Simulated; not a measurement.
# TiAl: a closer look at a trial structure, part 2 of 2

The task, for TiAl: get its elastic tensor and repeat the electronic structure at other levels of theory.

DFT PBE, scalar-relativistic, plane waves, PAW. The steps go on from the part before.

**3. Level of theory: PBEsol**

The input, input.yaml:

```yaml
crystal:
  lattice:
    - [2.8222827245, 0.0, 0.0]
    - [0.0, 2.8222827245, 0.0]
    - [0.0, 0.0, 4.0748828515]
  atoms:
    - { symbol: Ti, position: [0.5, 0.5, 0.5] }
    - { symbol: Al, position: [0.0, 0.0, 0.0] }
basis:
  ecutwfc: 420
kpoints:
  mp_grid: { grid: [20, 20, 14] }
  band_path:
    path:
      - [[0.0, 0.0, 0.0], [0.0, 0.5, 0.0], [0.5, 0.5, 0.0], [0.0, 0.0, 0.0], [0.0, 0.0, 0.5], [0.0, 0.5, 0.5], [0.5, 0.5, 0.5], [0.0, 0.0, 0.5]]
      - [[0.0, 0.5, 0.0], [0.0, 0.5, 0.5]]
      - [[0.5, 0.5, 0.0], [0.5, 0.5, 0.5]]
    npoints: 14
hamiltonian:
  xc: pbesol
scf:
  occupations: { method: gaussian, width: 0.1 }
  n_extra_bands: 6
output:
  forces: true
  stress: true
  eigenvalues: true
  populations: true
  dos: { projected: true, de: 0.02, nscf_kmesh: { grid: [24, 24, 17] } }
  bader: true
```

Run with:

```
> dft run input.yaml --threads 1 --pin off --max-ram 2560MiB --backend cpu --events-out ev --progress --plain --runs-dir out
```

The program printed:

```text
Warning: RAYON_NUM_THREADS=1 ignored (pool sized by the plan → 1); use --threads N
scf.n_extra_bands = 6 over 8 filled bands (N_el = 15.0): the run solves 14 bands
Engine: dft, x86_64-unknown-linux-gnu
Pseudopotentials: kind: paw
Pseudopotential: Ti, paw, valence charge 12, recommended cutoff 420 eV (normal), Ti.paw
Pseudopotential: Al, paw, valence charge 3, recommended cutoff 420 eV (normal), Al.paw
Functional definition: PBEsol
  exchange = pbesol_x
  correlation = pbesol_c
Crystal: 2 atoms, lattice volume = 32.458 Å³
Basis set: ecut = 420 eV, 649 PW (Γ), exchange–correlation on 40×40×60 points (8 copies of the dense FFT grid, shifted against one another)
Bands: 14, of which v1, the nominal top of the filled ones, is band 8 counted from 1 (7 counted from 0)
Symmetry: 16 space group operations
Space group: P4/mmm (ITA 123), of the structure as read, at distance tolerance 3.2e-5 Å
k-points: 528 of 5600
Non-local potential: Ti, projectors of the file, l = 0: 3, l = 1: 2, l = 2: 3, l = 3: 1
Non-local potential: Al, projectors of the file, l = 0: 2, l = 1: 2, l = 2: 1
PAW form: soft (Blöchl's): semilocal exchange-correlation on the pseudo side does not see the compensation charge
PAW frozen core: Ti, regenerated for the run's functional, and the local potential with it (the file was generated under x = pbe(κ = 0.804, μ = 0.2195149727645171), c = pbe(β = 0.06672455060314922))
PAW frozen core: Al, regenerated for the run's functional, and the local potential with it (the file was generated under x = pbe(κ = 0.804, μ = 0.2195149727645171), c = pbe(β = 0.06672455060314922))
PAW one-centre angular grid: Ti, 590 points (default); XC on 64 Gauss nodes
PAW one-centre angular grid: Al, 110 points (default); XC on 64 Gauss nodes
Initial density: superposition of atomic densities (neutral atoms: chi_scale 0, normalization atom), corrected by the library's trained network
Initial wavefunctions: pseudopotential atomic-orbital guess
Functional: x = pbesol(κ = 0.804, μ = 0.12345679012345678), c = pbesol(β = 0.046)
SCF iter   1: F=—  HF=-2999.263214 eV  |F-HF|=—  |Δ(HF+E_count)|=         —  Δρ=4.50e-3  dr2=4.58e-3  ethr=1.77e-3  ⟨swp⟩=5.0  Hψ=35380  notcnv=0
preconditioner: auto → none  [metal: Δε(μ)=0.003 eV  Ē_g=6.809 eV  σ=0.100 eV  W_gap=0.02  n_scr=6 (ndim 8)  ℏωp=17.2 eV  f_vac=0.000  D(μ)=1.75/eV (n_scr^D=16)  sad-step TF]
SCF iter   2: F=—  HF=-2999.261967 eV  |F-HF|=—  |Δ(HF+E_count)|=   1.25e-3  Δρ=2.19e-3  dr2=1.66e-3  ethr=3.05e-5  ⟨swp⟩=1.3  Hψ=12174  notcnv=0
SCF iter   3: F=—  HF=-2999.261589 eV  |F-HF|=—  |Δ(HF+E_count)|=   3.78e-4  Δρ=4.01e-4  dr2=4.99e-5  ethr=1.11e-5  ⟨swp⟩=2.5  Hψ=9322  notcnv=0
SCF iter   4: F=—  HF=-2999.261568 eV  |F-HF|=—  |Δ(HF+E_count)|=   2.10e-5  Δρ=9.54e-5  dr2=3.55e-6  ethr=3.33e-7  ⟨swp⟩=2.6  Hψ=9412  notcnv=0
iter 5 did not close the SCF: its close was put off for the readings that it lacked (scf_convergence_deferred on its scf_iter line)
SCF iter   5: F=-2999.261567 eV  HF=-2999.261567 eV  |F-HF|=4.92e-9  |Δ(HF+E_count)|=   4.77e-7  Δρ=1.09e-5  dr2=1.33e-8  ethr=2.37e-8  ⟨swp⟩=1.9  Hψ=7702  notcnv=0
SCF iter   6: F=-2999.261567 eV  HF=-2999.261567 eV  |F-HF|=6.37e-12  |Δ(HF+E_count)|=   8.18e-9  Δρ=1.45e-6  dr2=3.32e-10  ethr=8.84e-11  ⟨swp⟩=4.4  Hψ=28135  notcnv=0
SCF 1 converged in 6 iterations: F = -2999.261567 eV  dr2 = 3.32e-10
NSCF: frozen V_eff on 129 k-points
NSCF: frozen V_eff on 819 k-points
SCF converged after 6 iterations
Free energy (F): -2999.261567 eV
Harris-Foulkes:  -2999.261567 eV  (|F-HF|=6.37e-12)
Internal energy: -2999.252659 eV  (E = F + TS)
E sigma→0 (E₀):  -2999.257113 eV
Entropy (-TS):   -0.008908 eV (-4.454 meV/atom)
Fermi energy:    10.877047 eV
--- Per-component energies (eV) ---
  E_band       = -164.995801
  E_kinetic    = 296.202250
  E_local      = -1078.464975  (includes V_loc(G=0)·N_el)
  E_nonlocal   = 20.417982
  E_hartree    = 461.409308
  E_xc         = -136.529904
  E_vxc        = -151.217395  (∫ρ·V_xc dr)
  E_paw        = -1477.757345  (= ΣΔE_a)
  E_vpaw       = -174.751984  (= ΣTr[D̂ρ^β])
  E_aug_tail   = 0.000120  (compensation charges beyond the density's cutoff)
  E_ewald      = -1084.688619
  E_core_change = 0.158523  (= ΣΔE_core)
  E_smearing   = -0.008908  (= −TS)
  E_closure    = -0.000000  (closes the sum)
  Σ components = -2999.261567   (vs F -2999.261567, Δ=0.00e0)
--- Forces (eV/Å), atoms counted from 1 ---
  atom   1  Ti     0.00000000     0.00000000     0.00000000
  atom   2  Al    -0.00000000     0.00000000     0.00000000
  max |Σ_I F_I| component: 2.81e-29 eV/Å
--- Stress (GPa, compression-positive) ---
       -3.262668       0.000000       0.000000
        0.000000      -3.262668       0.000000
        0.000000       0.000000      -3.192371
  P = ⅓ Tr σ = -3.2392 GPa (-32.392 kbar)
--- Band table (eV; the first three rows and the last of 528) ---
  k-point 0: bands = ["-45.4902", "-21.9930", "-21.5519", "-21.5519", "1.8531", "8.9920", "10.0396", "10.5060", "13.0420", "13.0420", "14.1685", "17.0287", "19.2468", "19.2468"]
  k-point 1: bands = ["-45.4902", "-21.9939", "-21.5519", "-21.5519", "1.9000", "8.7647", "10.0475", "10.6247", "13.0226", "13.0226", "14.1692", "17.1867", "19.3233", "19.3233"]
  k-point 2: bands = ["-45.4901", "-21.9963", "-21.5518", "-21.5518", "2.0387", "8.2364", "10.0698", "10.8531", "12.9694", "12.9694", "14.1711", "17.6267", "19.5465", "19.5465"]
  k-point 527: bands = ["-45.3727", "-21.9665", "-21.9665", "-21.8901", "8.3497", "8.6251", "8.6251", "12.6550", "12.9951", "13.5686", "15.0354", "15.0354", "15.1291", "15.8979"]
--- Löwdin populations: 2 sites ---
  site symbol       q [e]
     0     Ti     11.4878
     1     Al      3.4273
  spilling = 0.005663 (of n_electrons = 15.000000)
--- Bader charges: 2 sites ---
  site symbol  charge [e]  shift [e]
     0     Ti      0.6254     0.0002
     1     Al     -0.6254     0.0002
  estimated error of the sums over rays = 4.0e-4 e
```

Wall time 26 s (1 thread of Intel Xeon Platinum 8488C (Sapphire Rapids), shared host); peak memory 0.58 GiB.

Site by site:

```
atom  Löwdin electrons  Bader charge (e)  Bader volume (Å³)
 Ti1             11.49             +0.63               13.7
 Al2              3.43             -0.63               18.8
```

From bands.tsv, the levels nearest the Fermi level at the path's corners, in eV from the Fermi level:

```tsv
point	band 5	band 6	band 7	band 8	band 9	band 10	band 11	band 12
Γ	-9.02	-1.89	-0.84	-0.37	2.17	2.17	3.29	6.15
X	-4.54	-4.52	-1.71	-0.26	1.72	2.52	4.36	5.06
M	-3.19	-0.45	-0.45	-0.42	-0.22	-0.22	4.25	4.95
Γ	-9.02	-1.89	-0.84	-0.37	2.17	2.17	3.29	6.15
Z	-7.55	-5.27	-0.67	0.61	1.81	1.81	3.31	7.92
R	-4.90	-2.92	-1.21	-1.14	1.35	1.77	2.30	3.80
A	-2.53	-2.25	-2.25	1.78	2.12	2.69	4.16	4.16
Z	-7.55	-5.27	-0.67	0.61	1.81	1.81	3.31	7.92
X	-4.54	-4.52	-1.71	-0.26	1.72	2.52	4.36	5.06
R	-4.90	-2.92	-1.21	-1.14	1.35	1.77	2.30	3.80
M	-3.19	-0.45	-0.45	-0.42	-0.22	-0.22	4.25	4.95
A	-2.53	-2.25	-2.25	1.78	2.12	2.69	4.16	4.16
```

Counts of states by energy window (eV from the Fermi level), total and by projection:

```csv
from,to,total,Ti 4s,Ti 3d,Al 3s,Al 3p
-8,-7,0.34,0.07,0.01,0.15,0.08
-7,-6,0.39,0.05,0.03,0.15,0.14
-6,-5,0.44,0.04,0.07,0.16,0.16
-5,-4,0.53,0.05,0.11,0.17,0.18
-4,-3,0.62,0.07,0.16,0.10,0.26
-3,-2,1.11,0.09,0.41,0.07,0.51
-2,-1,1.63,0.05,0.83,0.05,0.65
-1,0,1.78,0.05,1.37,0.02,0.30
0,1,1.43,0.07,1.16,0.01,0.13
1,2,2.57,0.06,2.19,0.02,0.19
2,3,1.93,0.03,1.59,0.05,0.17
3,4,1.26,0.03,0.73,0.14,0.26
4,5,1.23,0.05,0.50,0.28,0.29
```

The solved bands begin to run out at 5.0 eV, so nothing above is shown.

Below -8 eV lie 8 or so more states.

**4. Variant: ecutwfc 29.4 Ry, accuracy medium**

The input, input.yaml:

```yaml
crystal:
  lattice:
    - [2.8222827245, 0.0, 0.0]
    - [0.0, 2.8222827245, 0.0]
    - [0.0, 0.0, 4.0748828515]
  atoms:
    - { symbol: Ti, position: [0.5, 0.5, 0.5] }
    - { symbol: Al, position: [0.0, 0.0, 0.0] }
basis:
  ecutwfc: "29.4 Ry"
kpoints:
  mp_grid: { grid: [20, 20, 14] }
hamiltonian:
  xc: pbesol
scf:
  occupations: { method: gaussian, width: 0.1 }
output:
  forces: true
  eigenvalues: true
  stress: true
accuracy: medium
```

Run with:

```
> dft run input.yaml --threads 1 --pin off --max-ram 2560MiB --backend cpu --events-out ev --progress --plain --runs-dir out
```

The program printed:

```text
Warning: basis.ecutwfc = 400.00737781602356 eV is below the records' recommended 420 eV, and the density's cutoff is lower with it unless basis.ecutrho_ratio is high enough to keep the records' density cutoff: compare with a run at a higher cutoff
Warning: RAYON_NUM_THREADS=1 ignored (pool sized by the plan → 1); use --threads N
[... 7 set-up lines as earlier in the session ...]
Crystal: 2 atoms, lattice volume = 32.458 Å³
Basis set: ecut = 400.00737781602356 eV, 593 PW (Γ), exchange–correlation on 40×40×54 points (8 copies of the dense FFT grid, shifted against one another)
Bands: 12, of which v1, the nominal top of the filled ones, is band 8 counted from 1 (7 counted from 0)
[... 2 set-up lines as earlier in the session ...]
k-points: 528 of 5600
[... 10 set-up lines as earlier in the session ...]
SCF iter   1: F=—  HF=-2999.262282 eV  |F-HF|=—  |Δ(HF+E_count)|=         —  Δρ=4.50e-3  dr2=4.52e-3  ethr=1.77e-3  ⟨swp⟩=5.0  Hψ=31979  notcnv=0
preconditioner: auto → none  [metal: Δε(μ)=0.003 eV  Ē_g=5.298 eV  σ=0.100 eV  W_gap=0.02  n_scr=6 (ndim 8)  ℏωp=17.2 eV  f_vac=0.000  D(μ)=1.75/eV (n_scr^D=16)  sad-step TF]
SCF iter   2: F=—  HF=-2999.261090 eV  |F-HF|=—  |Δ(HF+E_count)|=   1.19e-3  Δρ=2.18e-3  dr2=1.68e-3  ethr=3.01e-5  ⟨swp⟩=1.7  Hψ=12019  notcnv=0
SCF iter   3: F=—  HF=-2999.260701 eV  |F-HF|=—  |Δ(HF+E_count)|=   3.89e-4  Δρ=3.54e-4  dr2=3.67e-5  ethr=1.12e-5  ⟨swp⟩=2.1  Hψ=8352  notcnv=0
SCF iter   4: F=—  HF=-2999.260635 eV  |F-HF|=—  |Δ(HF+E_count)|=   6.59e-5  Δρ=1.18e-4  dr2=4.07e-6  ethr=2.45e-7  ⟨swp⟩=2.1  Hψ=8415  notcnv=0
SCF iter   5: F=—  HF=-2999.260634 eV  |F-HF|=—  |Δ(HF+E_count)|=   3.86e-7  Δρ=3.48e-5  dr2=3.32e-7  ethr=2.71e-8  ⟨swp⟩=1.1  Hψ=6337  notcnv=0
SCF iter   6: F=-2999.260634 eV  HF=-2999.260634 eV  |F-HF|=1.46e-9  |Δ(HF+E_count)|=   2.18e-8  Δρ=5.30e-6  dr2=5.99e-9  ethr=6.67e-10  ⟨swp⟩=4.5  Hψ=18635  notcnv=0
the search or the solves at the SCF's close seem to have found levels that the self-consistency loop had missed (the run counts 1). By its estimate they hold under 1e-12 electrons; where the run keeps them, the occupations were computed again with them
SCF 1 converged in 6 iterations: F = -2999.260634 eV  dr2 = 5.99e-9
SCF converged after 6 iterations
Free energy (F): -2999.260634 eV
Harris-Foulkes:  -2999.260634 eV  (|F-HF|=1.46e-9)
Internal energy: -2999.251725 eV  (E = F + TS)
E sigma→0 (E₀):  -2999.256180 eV
Entropy (-TS):   -0.008909 eV (-4.455 meV/atom)
Fermi energy:    10.877070 eV
--- Per-component energies (eV) ---
  E_band       = -164.996468
  E_kinetic    = 296.202579
  E_local      = -1078.475375  (includes V_loc(G=0)·N_el)
  E_nonlocal   = 20.427785
  E_hartree    = 461.417194
  E_xc         = -136.528948
  E_vxc        = -151.216442  (∫ρ·V_xc dr)
  E_paw        = -1477.765066  (= ΣΔE_a)
  E_vpaw       = -174.768023  (= ΣTr[D̂ρ^β])
  E_aug_tail   = 0.000202  (compensation charges beyond the density's cutoff)
  E_ewald      = -1084.688619
  E_core_change = 0.158523  (= ΣΔE_core)
  E_smearing   = -0.008909  (= −TS)
  E_closure    = 0.000000  (closes the sum)
  Σ components = -2999.260634   (vs F -2999.260634, Δ=0.00e0)
--- Forces (eV/Å), atoms counted from 1 ---
  atom   1  Ti     0.00000000     0.00000000     0.00000000
  atom   2  Al     0.00000000     0.00000000     0.00000000
  max |Σ_I F_I| component: 1.58e-29 eV/Å
--- Stress (GPa, compression-positive) ---
       -3.263265       0.000000       0.000000
        0.000000      -3.263265       0.000000
        0.000000       0.000000      -3.190623
  P = ⅓ Tr σ = -3.2391 GPa (-32.391 kbar)
--- Band table (eV; the first three rows and the last of 528) ---
  k-point 0: bands = ["-45.4903", "-21.9931", "-21.5520", "-21.5520", "1.8530", "8.9920", "10.0396", "10.5061", "13.0420", "13.0420", "14.1685", "17.0286"]
  k-point 1: bands = ["-45.4903", "-21.9940", "-21.5520", "-21.5520", "1.8999", "8.7647", "10.0475", "10.6250", "13.0225", "13.0225", "14.1691", "17.1867"]
  k-point 2: bands = ["-45.4902", "-21.9964", "-21.5519", "-21.5519", "2.0386", "8.2364", "10.0698", "10.8535", "12.9694", "12.9694", "14.1710", "17.6268"]
  k-point 527: bands = ["-45.3728", "-21.9665", "-21.9665", "-21.8902", "8.3498", "8.6253", "8.6253", "12.6548", "12.9951", "13.5686", "15.0355", "15.0355"]
```

It took 9.3 s on 1 thread of Intel Xeon Platinum 8488C (Sapphire Rapids), shared host; peak memory 0.51 GiB.

```
    run     ending  energy change  pressure (GPa)  gap (eV)  force (eV/Å)  cycles   time
 step 3  converged              0            -3.2      0.00          0.00       6   26 s
variant  converged  +0.5 meV/atom            -3.2      0.00          0.00       6  9.3 s
```

Changing the cutoff and accuracy level leaves the energy as it was (+0.5 meV/atom).

**5. The levels side by side**

```
 level  gap (eV)  pressure (GPa)  CPU time  against the first
   PBE      0.00             0.0      24 s                × 1
PBEsol      0.00            -3.2      24 s             × 0.98
```

All at the geometry relaxed with the first.

**6. What came out**

What follows sums up all 2 parts.

| quantity | value |
| --- | --- |
| C11, C12, C44 (relaxed-ion) | 196, 56, 110 GPa |
| C33, C13, C66 (relaxed-ion) | 166, 85, 40 GPa |
| B, G, E (Hill) (relaxed-ion) | 112, 67, 169 GPa |
| Poisson ratio (relaxed-ion) | 0.25 |
| Debye temperature | 548 K |
| gap (PBEsol) | none (metal) |
| states at the Fermi level (PBEsol) | 1.76 per eV per cell |
| Bader charges (PBEsol) | Ti +0.63, Al -0.63 e |

It is stable against strain: the least eigenvalue of C is 40 GPa. By Pugh's rule of thumb B/G = 1.67 (under 1.75) points to a brittle solid; Young's modulus ranges from about 107 to 220 GPa with direction. All levels find a metal. At this fixed cell PBEsol gives -3.2 GPa, so it would relax to a smaller volume. For a metal these values are sensitive to the k mesh.
